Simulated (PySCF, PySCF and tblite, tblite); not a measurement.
# C₆H₁₂N₂: a path driven as pyramidal inversion, and NMR exchange, part 2 of 2

PySCF and tblite. Atoms count from 0. Earlier steps stand in the parts before.

## Step 9: Kinetics and line shapes

The job: settings as JSON, then the geometry in Å.

```
{"job": {"smiles": "CC1(N)CC12CNC2", "charge": 0, "mult": 1, "motion": "inversion", "what": "nitrogen in a small ring", "atoms": [6], "drives": [{"terms": [["t", [17, 5, 7, 6], 0.3333333333333333], ["t", [5, 7, 17, 6], 0.3333333333333333], ["t", [7, 17, 5, 6], 0.3333333333333333]], "neg": true, "n": 8}], "study": "path", "level": {"kind": "nmr", "xc": "B3LYP", "basis": "pcSseg-1"}, "fields": [80, 300, 600], "first": 0, "seed": 309, "kind": "path"}, "charge": 0, "multiplicity": 1}
C      1.748616     0.352325    -1.127248
C      0.991963    -0.170265     0.073038
N      1.418538    -1.494481     0.436432
C      0.550486     0.821621     1.133384
C     -0.454873     0.170521     0.229599
C     -1.606452    -0.733711     0.636856
N     -2.512548     0.095645    -0.169571
C     -1.393611     0.849326    -0.752696
H      1.670656    -0.358017    -1.947209
H      2.802355     0.478728    -0.882559
H      1.345929     1.309573    -1.445113
H      0.862615    -1.854287     1.203692
H      2.392278    -1.487534     0.723740
H      0.763364     1.869896     0.986660
H      0.566618     0.510964     2.169005
H     -1.878585    -0.725928     1.696452
H     -1.491751    -1.770545     0.300020
H     -3.087619    -0.409586    -0.833082
H     -1.519760     1.928782    -0.631425
H     -1.173369     0.627652    -1.803010
```

Log:

```text
stationary points (kcal/mol above the start)
  n  kind          group   xTB      DFT    lowest mode
  0  minimum      C1       0.00     0.00     107.1
  1  saddle       C1       5.99     5.36    -658.5
  2  minimum      C1       0.53     0.60      97.9

GFN2-xTB energies: T/K, barrier G, reaction G (kcal/mol), k forward, k back (1/s)
 150.00     4.95     0.47   1.95e+05   9.28e+05
 200.00     4.97     0.46   1.55e+07   4.95e+07
 250.00     5.00     0.46   2.23e+08   5.62e+08
 298.15     5.03     0.46   1.28e+09   2.77e+09
 350.00     5.07     0.46      5e+09   9.63e+09
 400.00     5.11     0.45   1.35e+10   2.38e+10
 500.00     5.21     0.45   5.48e+10   8.64e+10

B3LYP/pcSseg-1 + D3(BJ) energies: T/K, barrier G, reaction G (kcal/mol), k forward, k back (1/s)
 150.00     4.32     0.54   1.58e+06   9.55e+06
 200.00     4.35     0.53   7.42e+07   2.84e+08
 250.00     4.37     0.53   7.82e+08   2.28e+09
 298.15     4.40     0.53   3.67e+09   8.96e+09
 350.00     4.44     0.53   1.23e+10   2.62e+10
 400.00     4.49     0.53   2.95e+10   5.71e+10
 500.00     4.59     0.52   1.03e+11   1.74e+11
```

Barriers by level (kcal/mol; entropies in cal/(mol K)). Zero-point and thermal terms come from xTB in every row. ΔG‡ leaves symmetry out; the rate counts one path; effective ΔG‡, where given, is the barrier that would give that rate by Eyring's equation alone:

```csv
level,ΔE‡,with zero-point,ΔH‡,ΔS‡,ΔG‡ (298 K),ΔE of reaction,k at 298 K (1/s),effective ΔG‡
GFN2-xTB,5.99,4.89,4.76,-0.9,5.03,0.53,1.3e+09,5.03
B3LYP/pcSseg-1 + D3(BJ),5.36,4.27,4.13,-0.9,4.40,0.61,3.7e+09,4.40
```

Sites that the driver pairs across this motion, and where their lines would merge (no couplings; faster rotations or exchange between molecules can average them sooner):

```csv
nucleus,sites: shielding (ppm),proton frequency (MHz),spread (Hz),coalescence (K),lines at 298 K
13C,C1: 140.9; C1 (end): 139.8,600,160,not given,–
1H,H14: 31.81; H14 (end): 32.01,600,121,not given,–
1H,H11: 31.75; H11 (end): 31.57,600,104,not given,–
1H,H13: 31.35; H13 (end): 31.52,600,100,not given,–
13C,C3: 152.1; C3 (end): 151.5,600,99,not given,–
1H,H17: 31.29; H17 (end): 31.13,600,98,not given,–
1H,H18: 28.23; H18 (end): 28.07,600,93,not given,–
1H,H15: 28.16; H15 (end): 28.02,600,86,not given,–
```

A dash: the driver gave no coalescence for this row (it judged the minor form too scarce).

Rows that set an atom against itself at the end compare its shielding in the two forms.

## Step 10: Shieldings, start: PBE0/pcSseg-1

The job: settings as JSON, then the geometry in Å.

```
{"job": {"kind": "nmr", "xc": "PBE0", "basis": "pcSseg-1", "pop": false}, "charge": 0, "multiplicity": 1}
C      1.748616     0.352325    -1.127248
C      0.991963    -0.170265     0.073038
N      1.418538    -1.494481     0.436432
C      0.550486     0.821621     1.133384
C     -0.454873     0.170521     0.229599
C     -1.606452    -0.733711     0.636856
N     -2.512548     0.095645    -0.169571
C     -1.393611     0.849326    -0.752696
H      1.670656    -0.358017    -1.947209
H      2.802355     0.478728    -0.882559
H      1.345929     1.309573    -1.445113
H      0.862615    -1.854287     1.203692
H      2.392278    -1.487534     0.723740
H      0.763364     1.869896     0.986660
H      0.566618     0.510964     2.169005
H     -1.878585    -0.725928     1.696452
H     -1.491751    -1.770545     0.300020
H     -3.087619    -0.409586    -0.833082
H     -1.519760     1.928782    -0.631425
H     -1.173369     0.627652    -1.803010
```

Log:

```text
coarse grid: 16080 points
cycle   1  E = -344.7356211918  dE =  1.225e+00  |g| = 4.842e-01  |ddm| = 3.997e+00
cycle   2  E = -344.7282799068  dE =  7.341e-03  |g| = 5.392e-01  |ddm| = 9.987e-01
cycle   3  E = -344.7949313677  dE = -6.665e-02  |g| = 5.531e-02  |ddm| = 5.238e-01
cycle   4  E = -344.7953889950  dE = -4.576e-04  |g| = 2.648e-02  |ddm| = 6.073e-02
cycle   5  E = -344.7955373268  dE = -1.483e-04  |g| = 5.154e-03  |ddm| = 2.568e-02
cycle   6  E = -344.7955428933  dE = -5.567e-06  |g| = 1.176e-03  |ddm| = 6.097e-03
final grid: 153696 points
cycle   7  E = -344.8401701429  dE = -5.247e-05  |g| = 9.905e-03  |ddm| = 4.508e-02
cycle   8  E = -344.8401604421  dE =  9.701e-06  |g| = 1.186e-02  |ddm| = 2.321e-02
cycle   9  E = -344.8401948143  dE = -3.437e-05  |g| = 8.708e-04  |ddm| = 1.272e-02
cycle  10  E = -344.8401949735  dE = -1.592e-07  |g| = 2.291e-04  |ddm| = 9.921e-04
cycle  11  E = -344.8401949855  dE = -1.201e-08  |g| = 3.330e-05  |ddm| = 2.439e-04
cycle  12  E = -344.8401949857  dE = -2.144e-10  |g| = 1.417e-05  |ddm| = 5.958e-05
converged SCF energy = -344.8401949857

GIAO shielding tensors (ppm)
atom      isotropic    diamagn.    paramagn.     s11        s22        s33       span
  0 C      163.520     245.224     -81.704    142.648    159.904    188.009     45.361
  1 C      147.433     247.710    -100.277    120.499    135.158    186.641     66.142
  2 N      210.933     314.292    -103.359    174.019    213.750    245.030     71.010
  3 C      158.067     252.320     -94.253    132.709    152.212    189.279     56.571
  4 C      157.932     248.700     -90.768    124.152    149.488    200.156     76.004
  5 C      133.529     246.009    -112.480    106.111    132.671    161.806     55.695
  6 N      245.696     323.247     -77.551    199.818    263.325    273.946     74.128
  7 C      131.546     245.123    -113.577    104.662    129.717    160.259     55.597
  8 H       30.163      29.579       0.584     26.020     27.652     36.816     10.796
  9 H       30.248      28.997       1.251     26.172     27.758     36.815     10.643
 10 H       31.496      30.752       0.744     26.661     30.060     37.768     11.107
 11 H       31.677      33.341      -1.664     23.967     30.720     40.343     16.376
 12 H       30.834      31.176      -0.342     24.106     28.276     40.120     16.014
 13 H       31.245      33.085      -1.839     26.151     28.955     38.629     12.479
 14 H       31.660      33.202      -1.542     26.895     29.290     38.796     11.901
 15 H       28.079      29.893      -1.814     23.906     26.800     33.529      9.624
 16 H       27.548      31.371      -3.823     24.021     27.995     30.627      6.606
 17 H       31.168      32.054      -0.885     24.058     28.386     41.062     17.004
 18 H       28.152      29.720      -1.567     23.912     26.973     33.572      9.660
 19 H       27.639      31.202      -3.564     23.964     28.181     30.770      6.806
```

Run time: 78 s. Hardware: 1 thread of Intel Xeon at 2.50GHz, shared host; peak memory 1 GiB.

Key values: HOMO -6.11 eV, LUMO 1.28 eV; dipole 1.13 D.

## Step 11: Single-point energy, saddle of leg 1: PBE0/pcSseg-1

The job: settings as JSON, then the geometry in Å.

```
{"job": {"kind": "sp", "xc": "PBE0", "basis": "pcSseg-1", "pop": false}, "charge": 0, "multiplicity": 1}
C      1.766786     0.354608    -1.123157
C      1.000938    -0.175095     0.068013
N      1.445365    -1.489450     0.441984
C      0.535481     0.814757     1.120950
C     -0.451169     0.148964     0.207000
C     -1.593372    -0.776525     0.611948
N     -2.400204    -0.080786    -0.348652
C     -1.379450     0.822728    -0.796326
H      1.683336    -0.344885    -1.951531
H      2.820864     0.466025    -0.872363
H      1.375853     1.319958    -1.430355
H      0.875664    -1.864209     1.191359
H      2.410586    -1.462897     0.755450
H      0.738576     1.865095     0.974147
H      0.543870     0.506975     2.157699
H     -1.922032    -0.678815     1.658433
H     -1.426525    -1.841229     0.390881
H     -3.358731    -0.179473    -0.605403
H     -1.577070     1.887520    -0.599737
H     -1.088768     0.706731    -1.850340
```

Log:

```text
coarse grid: 16080 points
cycle   1  E = -344.7270472842  dE =  1.295e+00  |g| = 4.895e-01  |ddm| = 4.013e+00
cycle   2  E = -344.7141841423  dE =  1.286e-02  |g| = 5.673e-01  |ddm| = 9.842e-01
cycle   3  E = -344.7872120865  dE = -7.303e-02  |g| = 5.244e-02  |ddm| = 5.325e-01
cycle   4  E = -344.7876054804  dE = -3.934e-04  |g| = 2.890e-02  |ddm| = 6.552e-02
cycle   5  E = -344.7877882055  dE = -1.827e-04  |g| = 3.860e-03  |ddm| = 2.748e-02
cycle   6  E = -344.7877911514  dE = -2.946e-06  |g| = 1.256e-03  |ddm| = 5.659e-03
final grid: 153696 points
cycle   7  E = -344.8321217109  dE = -5.249e-05  |g| = 9.580e-03  |ddm| = 4.627e-02
cycle   8  E = -344.8321126312  dE =  9.080e-06  |g| = 1.151e-02  |ddm| = 2.213e-02
cycle   9  E = -344.8321446591  dE = -3.203e-05  |g| = 8.743e-04  |ddm| = 1.202e-02
cycle  10  E = -344.8321448184  dE = -1.593e-07  |g| = 2.265e-04  |ddm| = 9.962e-04
cycle  11  E = -344.8321448301  dE = -1.165e-08  |g| = 3.468e-05  |ddm| = 2.443e-04
cycle  12  E = -344.8321448303  dE = -2.308e-10  |g| = 1.683e-05  |ddm| = 6.005e-05
converged SCF energy = -344.8321448303
```

Wall time 40 s (1 thread of Intel Xeon at 2.50GHz, shared host); peak memory 0.67 GiB.

Key values: HOMO -5.61 eV, LUMO 1.35 eV; dipole 0.97 D.

## Step 12: Shieldings, end: PBE0/pcSseg-1

The job: settings as JSON, then the geometry in Å.

```
{"job": {"kind": "nmr", "xc": "PBE0", "basis": "pcSseg-1", "pop": false}, "charge": 0, "multiplicity": 1}
C      1.779568     0.352458    -1.113221
C      1.003281    -0.176741     0.070924
N      1.458215    -1.481389     0.462733
C      0.508796     0.814876     1.109054
C     -0.455279     0.130509     0.182866
C     -1.595117    -0.801282     0.560857
N     -2.395782    -0.242090    -0.538250
C     -1.376673     0.774343    -0.839022
H      1.700183    -0.346645    -1.942092
H      2.831783     0.460987    -0.853915
H      1.394213     1.319158    -1.423458
H      0.887208    -1.857147     1.210465
H      2.420839    -1.442024     0.782246
H      0.702047     1.866938     0.959141
H      0.504538     0.513302     2.147977
H     -1.994907    -0.640136     1.569206
H     -1.404625    -1.867919     0.413922
H     -3.301088     0.123035    -0.268107
H     -1.653960     1.808433    -0.603786
H     -1.049396     0.718778    -1.880149
```

Log:

```text
coarse grid: 16080 points
cycle   1  E = -344.7336704564  dE =  1.225e+00  |g| = 4.888e-01  |ddm| = 4.000e+00
cycle   2  E = -344.7248333668  dE =  8.837e-03  |g| = 5.491e-01  |ddm| = 1.032e+00
cycle   3  E = -344.7939037208  dE = -6.907e-02  |g| = 5.966e-02  |ddm| = 5.524e-01
cycle   4  E = -344.7944534998  dE = -5.498e-04  |g| = 2.828e-02  |ddm| = 6.862e-02
cycle   5  E = -344.7946261256  dE = -1.726e-04  |g| = 4.987e-03  |ddm| = 2.810e-02
cycle   6  E = -344.7946313192  dE = -5.194e-06  |g| = 1.242e-03  |ddm| = 7.066e-03
final grid: 153696 points
cycle   7  E = -344.8391743300  dE = -5.258e-05  |g| = 9.869e-03  |ddm| = 4.544e-02
cycle   8  E = -344.8391648708  dE =  9.459e-06  |g| = 1.179e-02  |ddm| = 2.334e-02
cycle   9  E = -344.8391988948  dE = -3.402e-05  |g| = 9.259e-04  |ddm| = 1.284e-02
cycle  10  E = -344.8391990759  dE = -1.810e-07  |g| = 2.316e-04  |ddm| = 1.112e-03
cycle  11  E = -344.8391990881  dE = -1.227e-08  |g| = 3.659e-05  |ddm| = 2.490e-04
cycle  12  E = -344.8391990884  dE = -2.749e-10  |g| = 1.514e-05  |ddm| = 6.113e-05
converged SCF energy = -344.8391990884

GIAO shielding tensors (ppm)
atom      isotropic    diamagn.    paramagn.     s11        s22        s33       span
  0 C      163.074     244.931     -81.857    142.665    159.469    187.089     44.424
  1 C      146.393     247.345    -100.953    119.681    134.859    184.638     64.957
  2 N      210.611     313.941    -103.330    175.190    212.763    243.880     68.690
  3 C      157.492     252.698     -95.206    131.704    152.882    187.890     56.186
  4 C      158.205     249.020     -90.815    124.787    148.883    200.945     76.158
  5 C      133.677     245.117    -111.440    113.040    123.772    164.219     51.179
  6 N      245.436     321.897     -76.462    198.371    265.946    271.990     73.618
  7 C      131.389     244.332    -112.943    110.561    121.879    161.729     51.168
  8 H       29.956      29.256       0.700     25.672     27.509     36.688     11.016
  9 H       30.227      28.917       1.309     26.231     27.693     36.756     10.525
 10 H       31.413      30.624       0.788     26.570     29.997     37.671     11.102
 11 H       31.506      33.223      -1.717     23.764     30.670     40.085     16.321
 12 H       30.811      31.098      -0.286     24.057     28.253     40.125     16.067
 13 H       31.416      33.267      -1.850     26.356     29.244     38.649     12.293
 14 H       31.864      33.386      -1.523     27.148     29.621     38.822     11.674
 15 H       27.924      30.822      -2.898     24.485     27.069     32.218      7.734
 16 H       27.643      30.187      -2.545     23.552     27.497     31.879      8.327
 17 H       31.002      31.554      -0.552     24.038     28.232     40.735     16.698
 18 H       27.987      30.665      -2.678     24.530     27.221     32.210      7.681
 19 H       27.720      30.028      -2.309     23.508     27.659     31.991      8.483
```

Run time: 79 s. Hardware: 1 thread of Intel Xeon at 2.50GHz, shared host; peak memory 0.88 GiB.

This run: HOMO -6.04 eV, LUMO 1.31 eV; dipole 2.34 D.

## Step 13: Second level: PBE0/pcSseg-1 + D3(BJ)

The job, as its differences from that of step 9:

```diff
@@ -1,2 +1,2 @@
-{"job": {"smiles": "CC1(N)CC12CNC2", "charge": 0, "mult": 1, "motion": "inversion", "what": "nitrogen in a small ring", "atoms": [6], "drives": [{"terms": [["t", [17, 5, 7, 6], 0.3333333333333333], ["t", [5, 7, 17, 6], 0.3333333333333333], ["t", [7, 17, 5, 6], 0.3333333333333333]], "neg": true, "n": 8}], "study": "path", "level": {"kind": "nmr", "xc": "B3LYP", "basis": "pcSseg-1"}, "fields": [80, 300, 600], "first": 0, "seed": 309, "kind": "path"}, "charge": 0, "multiplicity": 1}
+{"job": {"smiles": "CC1(N)CC12CNC2", "charge": 0, "mult": 1, "motion": "inversion", "what": "nitrogen in a small ring", "atoms": [6], "drives": [{"terms": [["t", [17, 5, 7, 6], 0.3333333333333333], ["t", [5, 7, 17, 6], 0.3333333333333333], ["t", [7, 17, 5, 6], 0.3333333333333333]], "neg": true, "n": 8}], "study": "path", "level": {"kind": "nmr", "xc": "PBE0", "basis": "pcSseg-1", "wide": true}, "fields": [80, 300, 600], "first": 0, "seed": 309, "kind": "pathvar"}, "charge": 0, "multiplicity": 1}
 C      1.748616     0.352325    -1.127248
```

Log:

```text
stationary points (kcal/mol above the start)
  n  kind          group   xTB      DFT    lowest mode
  0  minimum      C1       0.00     0.00     107.1
  1  saddle       C1       5.99     5.06    -658.5
  2  minimum      C1       0.53     0.63      97.9

GFN2-xTB energies: T/K, barrier G, reaction G (kcal/mol), k forward, k back (1/s)
 150.00     4.95     0.47   1.95e+05   9.28e+05
 200.00     4.97     0.46   1.55e+07   4.95e+07
 250.00     5.00     0.46   2.23e+08   5.62e+08
 298.15     5.03     0.46   1.28e+09   2.77e+09
 350.00     5.07     0.46      5e+09   9.63e+09
 400.00     5.11     0.45   1.35e+10   2.38e+10
 500.00     5.21     0.45   5.48e+10   8.64e+10

B3LYP/pcSseg-1 + D3(BJ) energies: T/K, barrier G, reaction G (kcal/mol), k forward, k back (1/s)
 150.00     4.32     0.54   1.58e+06   9.55e+06
 200.00     4.35     0.53   7.42e+07   2.84e+08
 250.00     4.37     0.53   7.82e+08   2.28e+09
 298.15     4.40     0.53   3.67e+09   8.96e+09
 350.00     4.44     0.53   1.23e+10   2.62e+10
 400.00     4.49     0.53   2.95e+10   5.71e+10
 500.00     4.59     0.52   1.03e+11   1.74e+11

PBE0/pcSseg-1 + D3(BJ) energies: T/K, barrier G, reaction G (kcal/mol), k forward, k back (1/s)
 150.00     4.02     0.56   4.33e+06   2.81e+07
 200.00     4.05     0.55   1.58e+08   6.39e+08
 250.00     4.07     0.55   1.43e+09   4.35e+09
 298.15     4.10     0.55    6.1e+09   1.54e+10
 350.00     4.14     0.55   1.89e+10   4.16e+10
 400.00     4.19     0.55   4.31e+10   8.57e+10
 500.00     4.29     0.54   1.39e+11    2.4e+11
```

Barriers by level (kcal/mol; entropies in cal/(mol K)). Zero-point and thermal terms come from xTB in every row. ΔG‡ leaves symmetry out; the rate counts one path; effective ΔG‡, where given, is the barrier that would give that rate by Eyring's equation alone:

```csv
level,ΔE‡,with zero-point,ΔH‡,ΔS‡,ΔG‡ (298 K),ΔE of reaction,k at 298 K (1/s),effective ΔG‡
GFN2-xTB,5.99,4.89,4.76,-0.9,5.03,0.53,1.3e+09,5.03
B3LYP/pcSseg-1 + D3(BJ),5.36,4.27,4.13,-0.9,4.40,0.61,3.7e+09,4.40
PBE0/pcSseg-1 + D3(BJ),5.06,3.97,3.83,-0.9,4.10,0.63,6.1e+09,4.10
```

## Step 14: Summary of results

This closing draws on all 2 parts.

```
                         quantity                             value
barrier (B3LYP/pcSseg-1 + D3(BJ))  ΔE‡ 5.4, ΔG‡(298 K) 4.4 kcal/mol
               barrier (GFN2-xTB)                  ΔE‡ 6.0 kcal/mol
                    rate at 298 K                       3.7e+09 s⁻¹
                  end of the path       0.6 kcal/mol from the start
```

What this shows: The barrier is 5.4 kcal/mol at the DFT level (xTB: 6.0); with thermal terms and the count of paths the DFT value gives a rate of 3.7e+09 s⁻¹ at 298 K. An error of 1.4 kcal/mol changes that rate tenfold. PBE0/pcSseg-1 + D3(BJ) moves the barrier from 5.4 to 5.1 kcal/mol.
